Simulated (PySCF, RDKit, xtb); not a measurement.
**C2HAlN+: from the formula to a structure**

Only the formula C2HAlN+ is given (charge +1). Aim: find the structure of lowest free energy at 600 K, then its properties.

Plan: many cheap relaxations first (GFN2-xTB), then density-functional screening, relaxation at PBE0-D3(BJ)/def2-SVP, vibrations (at GFN2-xTB) and a final energy. The numbers are computed, not measured.

3 further runs of the same task are left out: 1 that didn't finish, 2 set aside as unsound or not needed.

## 1. Possible bonding patterns

A program enumerates the bonding patterns with one Lewis structure each (two rings at most, one unusual centre or charged pair), with their diastereomers. O–O, O–halogen and N–halogen bonds and N–N–N chains are not drawn. That gives 24 candidates.

c001 C1=[C]2[Al+][N]12; c023 [C-]1=[N+]2[Al+][C@H]12; c057 [C-]1=[N+]2[CH+][Al]12; c063 [C+]#[C][Al+][NH-]; c088 N1[c]2[Al+][c]21; c095 [C+]#C[NH][Al] (triplet); c139 [C+]1=C[N-][Al+]1; c201 N#C[CH+][Al]; c301 [CH+]1[C]2=[N][Al]12; c343 [C+]1=[N+]=[C-][AlH]1; c413 N#C[CH+][Al] (triplet); c436 [Al][C]1=[N+]=C1; c439 [Al][C]1=[N+]=C1 (triplet); c484 [CH+]=C=[N][Al] (triplet); c580 [CH+]=C=[N][Al]; c592 [CH+]=[C]1[N-][Al+]1; c685 [N+]1=[C]2[AlH][C]=12; c739 N=C=[C+][Al] (triplet); c740 [C+]#C[N-][AlH+]; c778 [C-]1=[C]2[Al+][N@H+]12; c811 N1=[C]2[Al+][C@H]12; c860 [C+]1=[C]2[NH][Al]12; c910 [C+]#C[NH][Al]; c942 N=C=[C+][Al].

Candidates are built by distance geometry, with a force field where one applies, in up to four conformers (letters a to d). 16 starts with atoms placed at random are added, to find patterns that the rules miss.

**Question.** With final energies at CCSD(T)/def2-SVP, which structure will this search put lowest in free energy, and by what margin?

| quantity | value |
| --- | --- |
| lowest structure found | [CH+]=C=[N][Al], triplet |
| next finalist | N#C[CH+][Al], triplet, 13.8 kcal/mol higher in G |
| share at equilibrium, among the finalists | 100.0 % |
| lowest excitation (TD-B3LYP/def2-SVPD) | 1.76 eV (f = 0.001) |

The search ends on `[CH+]=C=[N][Al]`. The margin of 13.8 kcal/mol over the next finalist is beyond the usual error of the last level; it says nothing of structures that weren't ranked. HF/STO-3G, r2SCAN-D4/def2-SVP, PBE0-D3(BJ)/def2-SVP, HF/def2-SVP and MP2/def2-SVP already put its bonding pattern lowest among the structures in one piece; GFN2-xTB favours the singlet [CH+]=C=[N][Al] (c580a, not a finalist). The stability test raises a flag; for an open shell a flag towards a general spinor solution can be the free rotation of the spin. Lowest found is not proven lowest: the search is finite, and each finalist counts with one conformer.
